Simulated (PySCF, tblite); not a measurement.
# C₂H₅BF₂: Lewis adducts, part 2 of 4

tblite 0.8.0 and PySCF 2.14.0. Atoms count from 0.

### 12 Harmonic vibrations (C₂H₆BF₂−): PBE0-D3(BJ)/ma-def2-SVP

What the job is given:

```
{"job": {"xc": "PBE0", "basis": "ma-def2-SVP", "d3": "d3bj", "grid": 2, "kind": "hessian"}, "charge": -1, "multiplicity": 1}
C     -1.214484    -0.158668     0.086291
C      0.119036     0.577075     0.119679
B      1.416623    -0.410102     0.079131
F      2.628418     0.371739     0.098817
F      1.408144    -1.178124    -1.146122
H     -1.293210    -0.777108    -0.824465
H     -2.099091     0.508093     0.111042
H     -1.303598    -0.851409     0.942847
H      0.184601     1.274024    -0.740852
H      0.179422     1.206612     1.029398
H      1.426204    -1.211341     1.053793
```

Standard output:

```text
coarse grid: 9152 points
cycle   1  E = -303.8350609366  dE =  4.820e-02  |g| = 7.013e-01  |ddm| = 3.131e+00
cycle   2  E = -303.7535586469  dE =  8.150e-02  |g| = 1.028e+00  |ddm| = 2.258e+00
cycle   3  E = -303.9452098247  dE = -1.917e-01  |g| = 6.191e-02  |ddm| = 1.233e+00
cycle   4  E = -303.9458754798  dE = -6.657e-04  |g| = 3.524e-02  |ddm| = 1.077e-01
cycle   5  E = -303.9461599360  dE = -2.845e-04  |g| = 4.219e-03  |ddm| = 4.523e-02
cycle   6  E = -303.9461641639  dE = -4.228e-06  |g| = 1.357e-03  |ddm| = 9.093e-03
final grid: 89064 points
cycle   7  E = -303.9840410234  dE = -4.046e-05  |g| = 5.693e-03  |ddm| = 3.652e-02
cycle   8  E = -303.9840373297  dE =  3.694e-06  |g| = 6.814e-03  |ddm| = 1.307e-02
cycle   9  E = -303.9840493917  dE = -1.206e-05  |g| = 3.733e-04  |ddm| = 7.589e-03
cycle  10  E = -303.9840494084  dE = -1.664e-08  |g| = 2.237e-04  |ddm| = 4.942e-04
cycle  11  E = -303.9840494165  dE = -8.097e-09  |g| = 3.553e-05  |ddm| = 1.989e-04
cycle  12  E = -303.9840494167  dE = -2.360e-10  |g| = 8.703e-06  |ddm| = 6.434e-05
cycle  13  E = -303.9840494167  dE = -1.262e-11  |g| = 3.612e-06  |ddm| = 1.128e-05
converged SCF energy = -303.9840494167

mode    cm-1
  1      94.7
  2     183.8
  3     220.6
  4     358.0
  5     393.7
  6     481.1
  7     693.3
  8     822.9
  9     883.9
 10     914.4
 11     966.9
 12    1004.3
 13    1053.3
 14    1113.0
 15    1128.6
 16    1241.6
 17    1267.8
 18    1364.1
 19    1431.6
 20    1461.1
 21    1470.8
 22    2214.2
 23    2986.6
 24    3002.5
 25    3045.3
 26    3067.6
 27    3104.2
ZPE 215.146  H(298)-E 233.649  G(298)-E 138.033 kJ/mol  S 320.70 J/(mol K)
```

It took 3.1 min on 1 thread of Intel Xeon Platinum 8259CL at 2.50GHz, shared host; peak memory 1.7 GiB.

Zero-point energy 215.15 kJ/mol (xTB gave 212.57).

### 13 Single point (C2H6BF2−): wB97X-D3(BJ)/ma-def2-TZVP

Geometry: PBE0-D3(BJ)/ma-def2-SVP.

Settings changed since step 12:

```diff
@@ -1,2 +1,2 @@
-{"job": {"xc": "PBE0", "basis": "ma-def2-SVP", "d3": "d3bj", "grid": 2, "kind": "hessian"}, "charge": -1, "multiplicity": 1}
+{"job": {"kind": "sp", "xc": "wB97X", "basis": "ma-def2-TZVP", "d3": "d3bj", "grid": 2}, "charge": -1, "multiplicity": 1}
 C     -1.214484    -0.158668     0.086291
```

Standard output:

```text
coarse grid: 9152 points
cycle   1  E = -304.6222839491  dE =  1.859e-01  |g| = 7.839e-01  |ddm| = 2.089e+00
cycle   2  E = -304.6296050246  dE = -7.321e-03  |g| = 9.054e-01  |ddm| = 1.038e+00
cycle   3  E = -304.7379209556  dE = -1.083e-01  |g| = 4.699e-02  |ddm| = 3.815e-01
cycle   4  E = -304.7384703511  dE = -5.494e-04  |g| = 2.690e-02  |ddm| = 8.170e-02
cycle   5  E = -304.7386547924  dE = -1.844e-04  |g| = 4.613e-03  |ddm| = 4.304e-02
cycle   6  E = -304.7386615684  dE = -6.776e-06  |g| = 1.102e-03  |ddm| = 1.590e-02
final grid: 89064 points
cycle   7  E = -304.7321266794  dE = -7.515e-05  |g| = 9.231e-03  |ddm| = 4.574e-02
cycle   8  E = -304.7321265349  dE =  1.445e-07  |g| = 9.517e-03  |ddm| = 8.591e-03
cycle   9  E = -304.7321378781  dE = -1.134e-05  |g| = 4.672e-04  |ddm| = 3.652e-03
cycle  10  E = -304.7321379308  dE = -5.263e-08  |g| = 2.161e-04  |ddm| = 8.842e-04
cycle  11  E = -304.7321379440  dE = -1.323e-08  |g| = 4.405e-05  |ddm| = 3.069e-04
cycle  12  E = -304.7321379449  dE = -8.621e-10  |g| = 1.397e-05  |ddm| = 1.551e-04
converged SCF energy = -304.7321379449
```

Run time: 9.6 s. Hardware: 1 thread of Intel Xeon Platinum 8259CL at 2.50GHz, shared host; peak memory 0.92 GiB.

### 14 Single point (C₂H₆BF₂−): wB97X-D3(BJ)/ma-def2-TZVP in ethanol

Geometry: PBE0-D3(BJ)/ma-def2-SVP.

Settings changed since step 13:

```diff
@@ -1,2 +1,2 @@
-{"job": {"kind": "sp", "xc": "wB97X", "basis": "ma-def2-TZVP", "d3": "d3bj", "grid": 2}, "charge": -1, "multiplicity": 1}
+{"job": {"kind": "sp", "xc": "wB97X", "basis": "ma-def2-TZVP", "d3": "d3bj", "grid": 2, "solvent": "ethanol"}, "charge": -1, "multiplicity": 1}
 C     -1.214484    -0.158668     0.086291
```

Standard output:

```text
final grid: 89064 points
cycle   1  E = -304.8211310457  dE = -1.732e-03  |g| = 2.103e-02  |ddm| = 3.918e-01
cycle   2  E = -304.8213072175  dE = -1.762e-04  |g| = 1.210e-02  |ddm| = 1.081e-01
cycle   3  E = -304.8213425457  dE = -3.533e-05  |g| = 4.351e-03  |ddm| = 2.376e-02
cycle   4  E = -304.8213504160  dE = -7.870e-06  |g| = 1.803e-03  |ddm| = 2.148e-02
cycle   5  E = -304.8213512529  dE = -8.369e-07  |g| = 3.258e-04  |ddm| = 4.842e-03
cycle   6  E = -304.8213512954  dE = -4.252e-08  |g| = 1.118e-04  |ddm| = 1.207e-03
cycle   7  E = -304.8213513013  dE = -5.839e-09  |g| = 2.315e-05  |ddm| = 6.443e-04
converged SCF energy = -304.8213513013
```

Run time: 8.6 s. Hardware: 1 thread of Intel Xeon Platinum 8259CL at 2.50GHz, shared host; peak memory 1 GiB.

### 15 Single point (C2H5BF2): wB97X-D3(BJ)/ma-def2-TZVP in ethanol

Geometry: PBE0-D3(BJ)/ma-def2-SVP.

What the job is given:

```
{"job": {"kind": "sp", "xc": "wB97X", "basis": "ma-def2-TZVP", "d3": "d3bj", "grid": 2, "solvent": "ethanol"}, "charge": 0, "multiplicity": 1}
C     -1.174397    -0.333112     0.020574
C      0.055749     0.556648     0.146314
B      1.423999    -0.115266    -0.175734
F      2.567879     0.541276    -0.025329
F      1.522459    -1.361623    -0.618609
H     -1.279061    -0.736916    -0.997789
H     -2.097449     0.217044     0.255955
H     -1.119746    -1.194543     0.703465
H     -0.021325     1.440302    -0.515572
H      0.137163     0.993339     1.158590
```

Standard output:

```text
final grid: 83696 points
cycle   1  E = -304.1019377946  dE = -2.721e-04  |g| = 1.125e-02  |ddm| = 9.146e-02
cycle   2  E = -304.1019593852  dE = -2.159e-05  |g| = 9.781e-03  |ddm| = 2.257e-02
cycle   3  E = -304.1019727690  dE = -1.338e-05  |g| = 1.656e-03  |ddm| = 5.117e-03
cycle   4  E = -304.1019740313  dE = -1.262e-06  |g| = 3.916e-04  |ddm| = 4.743e-03
cycle   5  E = -304.1019741084  dE = -7.704e-08  |g| = 8.103e-05  |ddm| = 1.055e-03
cycle   6  E = -304.1019741115  dE = -3.130e-09  |g| = 3.113e-05  |ddm| = 2.104e-04
converged SCF energy = -304.1019741115
```

Wall time 7 s (1 thread of Intel Xeon Platinum 8259CL at 2.50GHz, shared host); peak memory 0.95 GiB.

### 16 Single point (H−): wB97X-D3(BJ)/aug-cc-pVQZ in ethanol

Geometry: atom.

What the job is given:

```
{"job": {"kind": "sp", "xc": "wB97X", "basis": "aug-cc-pVQZ", "d3": "d3bj", "grid": 2, "solvent": "ethanol"}, "charge": -1, "multiplicity": 1}
H      0.000000     0.000000     0.000000
```

Standard output:

```text
final grid: 5376 points
cycle   1  E = -0.6575191196  dE = -2.422e-02  |g| = 6.363e-02  |ddm| = 5.336e-01
cycle   2  E = -0.6611547842  dE = -3.636e-03  |g| = 2.294e-02  |ddm| = 2.401e-01
cycle   3  E = -0.6618747681  dE = -7.200e-04  |g| = 2.187e-03  |ddm| = 1.382e-01
cycle   4  E = -0.6618832898  dE = -8.522e-06  |g| = 1.037e-04  |ddm| = 1.568e-02
cycle   5  E = -0.6618832938  dE = -3.968e-09  |g| = 1.324e-05  |ddm| = 4.248e-04
converged SCF energy = -0.6618832938
```

It took 0.09 s on 1 thread of Intel Xeon Platinum 8259CL at 2.50GHz, shared host.

### 17 Relaxing the molecule with GFN2-xTB

This step treats C₂H₅BF₃−, `CC[B-](F)(F)F`.

What the job is given:

```
{"job": {"kind": "relax", "xc": "GFN2-xTB", "basis": "xTB"}, "charge": -1, "multiplicity": 1}
C     -1.158200    -0.339200     0.015300
C      0.045000     0.565300     0.123300
B      1.441400    -0.122900    -0.172500
F      2.565400     0.555900    -0.045900
F      1.519200    -1.365500    -0.607300
H     -1.290100    -0.738600    -1.006600
H     -2.097000     0.222900     0.244900
H     -1.108300    -1.185500     0.708500
H     -0.012300     1.433500    -0.516800
H      0.127800     0.990700     1.163900
F      1.492000     0.307400    -1.598300
```

Standard output:

```text
step      E/eV     max force
  0    -613.86240    6.072
  1    -615.18467    4.256
  2    -615.85356    1.638
  3    -616.00601    1.049
  4    -616.06828    0.904
  5    -616.13755    0.503
  6    -616.15923    0.423
  7    -616.17889    0.337
  8    -616.19474    0.360
  9    -616.20660    0.304
 10    -616.21667    0.339
 11    -616.22550    0.285
 12    -616.23150    0.173
 13    -616.23501    0.159
 14    -616.23703    0.152
 15    -616.23858    0.145
 16    -616.23970    0.106
 17    -616.24046    0.095
 18    -616.24104    0.068
 19    -616.24149    0.074
 20    -616.24185    0.051
 21    -616.24217    0.059
 22    -616.24256    0.059
 23    -616.24306    0.067
 24    -616.24360    0.069
 25    -616.24418    0.078
 26    -616.24488    0.090
 27    -616.24591    0.102
 28    -616.24731    0.138
 29    -616.24874    0.131
 30    -616.25001    0.145
 31    -616.25114    0.135
 32    -616.25219    0.112
 33    -616.25336    0.107
 34    -616.25441    0.081
 35    -616.25523    0.066
 36    -616.25575    0.058
 37    -616.25610    0.059
 38    -616.25632    0.043
 39    -616.25658    0.055
 40    -616.25686    0.053
 41    -616.25729    0.056
 42    -616.25773    0.076
 43    -616.25847    0.077
 44    -616.25937    0.078
 45    -616.26045    0.088
 46    -616.26147    0.078
 47    -616.26223    0.064
 48    -616.26272    0.048
 49    -616.26306    0.047
 50    -616.26335    0.051
 51    -616.26357    0.035
 52    -616.26372    0.045
 53    -616.26386    0.044
 54    -616.26403    0.049
 55    -616.26467    0.067
 56    -616.26529    0.082
 57    -616.26637    0.102
 58    -616.26718    0.086
 59    -616.26824    0.100
 60    -616.26960    0.110
 61    -616.27101    0.098
 62    -616.27188    0.099
 63    -616.27222    0.059
 64    -616.27275    0.063
 65    -616.27307    0.059
 66    -616.27341    0.029
 67    -616.27355    0.014
 68    -616.27358    0.014
 69    -616.27359    0.014
 70    -616.27361    0.012
 71    -616.27363    0.007
```

Hardware: 1 thread of Intel Xeon Platinum 8259CL at 2.50GHz, shared host.

The steps of the relaxation: (not every step is listed)

| step | energy from step 0 (eV) | largest force (eV/Å) |
| --- | --- | --- |
| 0 | 0.0000 | 6.0717 |
| 1 | -1.3223 | 4.2558 |
| 2 | -1.9912 | 1.6376 |
| 3 | -2.1436 | 1.0492 |
| 4 | -2.2059 | 0.9043 |
| 5 | -2.2752 | 0.5032 |
| 6 | -2.2968 | 0.4228 |
| 7 | -2.3165 | 0.3372 |
| 8 | -2.3323 | 0.3599 |
| 13 | -2.3726 | 0.1593 |
| 18 | -2.3786 | 0.0677 |
| 23 | -2.3807 | 0.0673 |
| 28 | -2.3849 | 0.1381 |
| 33 | -2.3910 | 0.1066 |
| 38 | -2.3939 | 0.0432 |
| 43 | -2.3961 | 0.0771 |
| 48 | -2.4003 | 0.0481 |
| 53 | -2.4015 | 0.0439 |
| 58 | -2.4048 | 0.0862 |
| 63 | -2.4098 | 0.0585 |
| 66 | -2.4110 | 0.0293 |
| 67 | -2.4112 | 0.0137 |
| 68 | -2.4112 | 0.0139 |
| 69 | -2.4112 | 0.0136 |
| 70 | -2.4112 | 0.0116 |
| 71 | -2.4112 | 0.0066 |

Close pairs (by a distance rule), those that changed most:

| bond | before (Å) | after (Å) | change (Å) |
| --- | --- | --- | --- |
| B2–F3 | 1.319 | 1.415 | +0.095 |
| B2–F4 | 1.319 | 1.412 | +0.093 |
| B2–F10 | 1.490 | 1.412 | -0.079 |
| C1–B2 | 1.585 | 1.648 | +0.063 |
| C1–H9 | 1.127 | 1.094 | -0.033 |
| C0–H6 | 1.118 | 1.095 | -0.023 |
| C0–H5 | 1.105 | 1.089 | -0.016 |
| C0–C1 | 1.509 | 1.525 | +0.016 |

The end geometry stands in the next job.

### 18 Harmonic vibrations with GFN2-xTB

What the job is given:

```
{"job": {"kind": "ir", "xc": "GFN2-xTB", "basis": "xTB"}, "charge": -1, "multiplicity": 1}
C     -1.181103    -0.274829    -0.082734
C      0.050330     0.581565     0.195271
B      1.430026    -0.047341    -0.449127
F      2.542548     0.779062    -0.165516
F      1.719497    -1.327485     0.070397
H     -1.323383    -0.378665    -1.157012
H     -2.090509     0.156699     0.348740
H     -1.038650    -1.270519     0.333750
H     -0.109929     1.585671    -0.209076
H      0.177507     0.690360     1.276677
F      1.348736    -0.170707    -1.852896
```

Standard output:

```text
mode    cm-1     km/mol
  1      56.0      0.09
  2     159.0      1.43
  3     187.3      0.01
  4     286.1      0.70
  5     313.0      4.64
  6     393.1      4.58
  7     409.9     12.00
  8     478.0     13.29
  9     650.9      0.34
 10     730.9      5.72
 11     893.4    233.49
 12     896.1    327.34
 13     959.6    316.74
 14    1016.7    150.29
 15    1037.2    100.85
 16    1086.8     20.96
 17    1254.3     13.16
 18    1298.2     13.14
 19    1397.6      5.18
 20    1506.9      4.59
 21    1512.5      1.13
 22    1522.0      1.62
 23    2913.5    145.16
 24    2934.2    130.25
 25    2955.9     99.95
 26    3012.1     84.95
 27    3019.9     46.81
ZPE 196.674  H(298)-E 217.766  G(298)-E 115.896 kJ/mol  S 341.67 J/(mol K)
```

Hardware: 1 thread of Intel Xeon Platinum 8259CL at 2.50GHz, shared host.

Which atoms move in the most intense modes:

| cm⁻¹ | km/mol | atoms |
| --- | --- | --- |
| 893 | 233.5 | B2 43 %, H7 11 %, H5 11 % |
| 896 | 327.3 | B2 71 %, F3 14 % |
| 960 | 316.7 | B2 58 %, H6 16 % |
| 1017 | 150.3 | B2 28 %, H8 18 %, H9 18 %, C1 10 % |
| 1037 | 100.8 | B2 25 %, H6 21 %, H9 14 %, H8 13 % |
| 2914 | 145.2 | H6 90 % |
| 2934 | 130.2 | H9 45 %, H8 45 % |
| 2956 | 100.0 | H8 47 %, H9 47 % |

### 19 Geometry optimisation at PBE0-D3(BJ)/ma-def2-SVP

This step treats C₂H₅BF₃−, `CC[B-](F)(F)F`.

Settings changed since step 18:

```diff
@@ -1,2 +1,2 @@
-{"job": {"kind": "ir", "xc": "GFN2-xTB", "basis": "xTB"}, "charge": -1, "multiplicity": 1}
+{"job": {"xc": "PBE0", "basis": "ma-def2-SVP", "d3": "d3bj", "grid": 1, "kind": "geom"}, "charge": -1, "multiplicity": 1}
 C     -1.181103    -0.274829    -0.082734
```

Standard output:

```text
step   0  E = -403.15021229  max force = 0.012644
step   1  E = -403.15173919  max force = 0.002514
step   2  E = -403.15179128  max force = 0.000430
step   3  E = -403.15178132  max force = 0.001112
step   4  E = -403.15175460  max force = 0.001807
step   5  E = -403.15177010  max force = 0.001318
step   6  E = -403.15178163  max force = 0.000471
step   7  E = -403.15178738  max force = 0.000256
step   8  E = -403.15178828  max force = 0.000216
optimisation converged
```

It took 50 s on 1 thread of Intel Xeon Platinum 8259CL at 2.50GHz, shared host; peak memory 0.54 GiB.

Along the way:

| step | energy from step 0 (eV) | largest force component (eV/Å) |
| --- | --- | --- |
| 0 | 0.0000 | 0.6502 |
| 1 | -0.0415 | 0.1293 |
| 2 | -0.0430 | 0.0221 |
| 3 | -0.0427 | 0.0572 |
| 4 | -0.0420 | 0.0929 |
| 5 | -0.0424 | 0.0678 |
| 6 | -0.0427 | 0.0242 |
| 7 | -0.0429 | 0.0132 |
| 8 | -0.0429 | 0.0111 |

Close pairs (by a distance rule), those that changed most:

| bond | before (Å) | after (Å) | change (Å) |
| --- | --- | --- | --- |
| C1–B2 | 1.648 | 1.627 | -0.021 |
| B2–F4 | 1.412 | 1.429 | +0.018 |
| B2–F10 | 1.412 | 1.428 | +0.017 |
| C0–H7 | 1.089 | 1.103 | +0.015 |
| C0–H5 | 1.089 | 1.103 | +0.015 |
| C1–H8 | 1.094 | 1.107 | +0.013 |
| C1–H9 | 1.094 | 1.107 | +0.013 |
| C0–H6 | 1.095 | 1.108 | +0.012 |

The final coordinates are the input of the step that follows.

| at the end point | value |
| --- | --- |
| rotational constants (GHz, main isotopes) | 4.624, 2.487, 2.464 |

### 20 Harmonic vibrations (C2H5BF3−): PBE0-D3(BJ)/ma-def2-SVP

What the job is given:

```
{"job": {"xc": "PBE0", "basis": "ma-def2-SVP", "d3": "d3bj", "grid": 2, "kind": "hessian"}, "charge": -1, "multiplicity": 1}
C     -1.195981    -0.159893    -0.053871
C      0.113669     0.583210     0.181017
B      1.413688    -0.153367    -0.462119
F      2.592682     0.614791    -0.236820
F      1.612647    -1.447912     0.110091
H     -1.385971    -0.280788    -1.133865
H     -2.079720     0.344577     0.383329
H     -1.151052    -1.176016     0.373518
H      0.049115     1.603743    -0.243337
H      0.285855     0.715108     1.266538
F      1.257463    -0.322882    -1.871760
```

Standard output:

```text
coarse grid: 9616 points
cycle   1  E = -402.9793558277  dE =  1.972e-01  |g| = 7.927e-01  |ddm| = 3.251e+00
cycle   2  E = -402.9013339271  dE =  7.802e-02  |g| = 1.096e+00  |ddm| = 1.658e+00
cycle   3  E = -403.1051780585  dE = -2.038e-01  |g| = 5.043e-02  |ddm| = 8.091e-01
cycle   4  E = -403.1056097962  dE = -4.317e-04  |g| = 2.952e-02  |ddm| = 8.470e-02
cycle   5  E = -403.1058139393  dE = -2.041e-04  |g| = 3.402e-03  |ddm| = 3.811e-02
cycle   6  E = -403.1058166128  dE = -2.673e-06  |g| = 7.028e-04  |ddm| = 8.018e-03
final grid: 95296 points
cycle   7  E = -403.1517143454  dE = -4.377e-05  |g| = 5.629e-03  |ddm| = 3.989e-02
cycle   8  E = -403.1517115676  dE =  2.778e-06  |g| = 6.430e-03  |ddm| = 1.300e-02
cycle   9  E = -403.1517224217  dE = -1.085e-05  |g| = 3.220e-04  |ddm| = 7.188e-03
cycle  10  E = -403.1517224383  dE = -1.656e-08  |g| = 1.673e-04  |ddm| = 5.584e-04
cycle  11  E = -403.1517224425  dE = -4.225e-09  |g| = 4.287e-05  |ddm| = 1.446e-04
cycle  12  E = -403.1517224428  dE = -3.024e-10  |g| = 6.294e-06  |ddm| = 5.671e-05
cycle  13  E = -403.1517224428  dE = -7.958e-12  |g| = 2.547e-06  |ddm| = 1.213e-05
converged SCF energy = -403.1517224428

mode    cm-1
  1      81.9
  2     173.3
  3     198.8
  4     306.9
  5     334.5
  6     435.7
  7     450.4
  8     525.8
  9     687.4
 10     720.1
 11     912.2
 12     937.2
 13    1010.7
 14    1066.6
 15    1067.1
 16    1083.7
 17    1247.5
 18    1287.5
 19    1367.1
 20    1435.4
 21    1462.7
 22    1473.3
 23    2996.4
 24    3018.1
 25    3061.4
 26    3080.2
 27    3116.2
ZPE 200.604  H(298)-E 220.926  G(298)-E 120.552 kJ/mol  S 336.66 J/(mol K)
```

Run time: 4.1 min. Hardware: 1 thread of Intel Xeon Platinum 8259CL at 2.50GHz, shared host; peak memory 1.9 GiB.

Zero-point energy 200.60 kJ/mol (xTB gave 196.67).

### 21 Single point (C2H5BF3−): wB97X-D3(BJ)/ma-def2-TZVP

Geometry: PBE0-D3(BJ)/ma-def2-SVP.

Settings changed since step 20:

```diff
@@ -1,2 +1,2 @@
-{"job": {"xc": "PBE0", "basis": "ma-def2-SVP", "d3": "d3bj", "grid": 2, "kind": "hessian"}, "charge": -1, "multiplicity": 1}
+{"job": {"kind": "sp", "xc": "wB97X", "basis": "ma-def2-TZVP", "d3": "d3bj", "grid": 2}, "charge": -1, "multiplicity": 1}
 C     -1.195981    -0.159893    -0.053871
```

Standard output:

```text
coarse grid: 9616 points
cycle   1  E = -403.9689089486  dE =  3.581e-01  |g| = 9.101e-01  |ddm| = 2.187e+00
cycle   2  E = -403.9849386389  dE = -1.603e-02  |g| = 1.004e+00  |ddm| = 9.995e-01
cycle   3  E = -404.1133900270  dE = -1.285e-01  |g| = 4.612e-02  |ddm| = 3.714e-01
cycle   4  E = -404.1139033345  dE = -5.133e-04  |g| = 2.452e-02  |ddm| = 7.252e-02
cycle   5  E = -404.1140537452  dE = -1.504e-04  |g| = 4.718e-03  |ddm| = 2.961e-02
cycle   6  E = -404.1140602242  dE = -6.479e-06  |g| = 8.781e-04  |ddm| = 1.059e-02
final grid: 95296 points
cycle   7  E = -404.1080111365  dE = -1.038e-04  |g| = 1.124e-02  |ddm| = 4.712e-02
cycle   8  E = -404.1080120290  dE = -8.924e-07  |g| = 1.111e-02  |ddm| = 9.975e-03
cycle   9  E = -404.1080271254  dE = -1.510e-05  |g| = 5.161e-04  |ddm| = 3.989e-03
cycle  10  E = -404.1080271882  dE = -6.276e-08  |g| = 2.297e-04  |ddm| = 8.630e-04
cycle  11  E = -404.1080272024  dE = -1.423e-08  |g| = 4.767e-05  |ddm| = 3.537e-04
cycle  12  E = -404.1080272033  dE = -8.901e-10  |g| = 1.438e-05  |ddm| = 1.538e-04
converged SCF energy = -404.1080272033
```

Wall time 14 s (1 thread of Intel Xeon Platinum 8259CL at 2.50GHz, shared host); peak memory 1 GiB.

### 22 Single point (C2H5BF3−): wB97X-D3(BJ)/ma-def2-TZVP in ethanol

Geometry: PBE0-D3(BJ)/ma-def2-SVP.

Settings changed since step 21:

```diff
@@ -1,2 +1,2 @@
-{"job": {"kind": "sp", "xc": "wB97X", "basis": "ma-def2-TZVP", "d3": "d3bj", "grid": 2}, "charge": -1, "multiplicity": 1}
+{"job": {"kind": "sp", "xc": "wB97X", "basis": "ma-def2-TZVP", "d3": "d3bj", "grid": 2, "solvent": "ethanol"}, "charge": -1, "multiplicity": 1}
 C     -1.195981    -0.159893    -0.053871
```

Standard output:

```text
final grid: 95296 points
cycle   1  E = -404.1967104185  dE = -1.562e-03  |g| = 2.019e-02  |ddm| = 3.483e-01
cycle   2  E = -404.1968643022  dE = -1.539e-04  |g| = 1.081e-02  |ddm| = 9.758e-02
cycle   3  E = -404.1968929641  dE = -2.866e-05  |g| = 3.897e-03  |ddm| = 2.142e-02
cycle   4  E = -404.1968991437  dE = -6.180e-06  |g| = 1.492e-03  |ddm| = 1.932e-02
cycle   5  E = -404.1968996741  dE = -5.304e-07  |g| = 2.997e-04  |ddm| = 4.049e-03
cycle   6  E = -404.1968997043  dE = -3.018e-08  |g| = 9.507e-05  |ddm| = 8.780e-04
cycle   7  E = -404.1968997079  dE = -3.619e-09  |g| = 2.081e-05  |ddm| = 4.192e-04
converged SCF energy = -404.1968997079
```

Run time: 12 s. Hardware: 1 thread of Intel Xeon Platinum 8259CL at 2.50GHz, shared host; peak memory 1.2 GiB.

### 23 Single point (F−): wB97X-D3(BJ)/ma-def2-TZVP in ethanol

Geometry: atom.

What the job is given:

```
{"job": {"kind": "sp", "xc": "wB97X", "basis": "ma-def2-TZVP", "d3": "d3bj", "grid": 2, "solvent": "ethanol"}, "charge": -1, "multiplicity": 1}
F      0.000000     0.000000     0.000000
```

Standard output:

```text
final grid: 11608 points
cycle   1  E = -100.0363199543  dE = -1.097e-03  |g| = 3.684e-02  |ddm| = 9.818e-02
cycle   2  E = -100.0362935198  dE =  2.643e-05  |g| = 4.284e-02  |ddm| = 3.440e-02
cycle   3  E = -100.0365456147  dE = -2.521e-04  |g| = 3.525e-03  |ddm| = 1.564e-02
cycle   4  E = -100.0365490336  dE = -3.419e-06  |g| = 9.219e-05  |ddm| = 6.097e-03
cycle   5  E = -100.0365490349  dE = -1.299e-09  |g| = 5.992e-06  |ddm| = 6.808e-05
converged SCF energy = -100.0365490349
```

It took 0.14 s on 1 thread of Intel Xeon Platinum 8259CL at 2.50GHz, shared host.

(Part 2 of 4 ends here.)
